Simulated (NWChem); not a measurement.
**Atomisation of imidazole (C3H4N2)**

```xyz
9

C      0.8914     0.7617     0.0000
C      0.9839    -0.6129     0.0000
N     -0.3200    -1.0584     0.0000
C     -1.1249     0.0466     0.0000
N     -0.4237     1.1565     0.0000
H      1.7070     1.4842     0.0000
H      1.8322    -1.2927     0.0000
H     -0.6227    -2.0250     0.0000
H     -2.2130    -0.0265     0.0000
```
Charge 0, spin multiplicity 1.

Everything below was run with NWChem. All single points use one geometry, from B3LYP/def2-SVP, a minimum by its harmonic frequencies.

Basis set: def2-TZVP. The atomisation energy is electronic alone: no zero-point, thermal, spin-orbit or counterpoise terms. No value is extrapolated to the basis-set limit. Free atoms are single determinants with multiplicities C 3, N 4, H 2. Correlated methods freeze the same cores in atoms and molecule, 5 orbitals in all.

B3LYP has NWChem's definition, with VWN1-RPA local correlation. The stability of the SCF solutions was not checked. Open-shell Hartree-Fock references start from PBE0 orbitals.

For the atomisation energy, TPSS gives 957.3 kcal/mol and PBE0 gives 963.0 kcal/mol. What do LDA (SVWN5), MP2, B3LYP give?

LDA (SVWN5): 1123.1 kcal/mol; MP2: 940.2 kcal/mol; B3LYP: 948.8 kcal/mol.
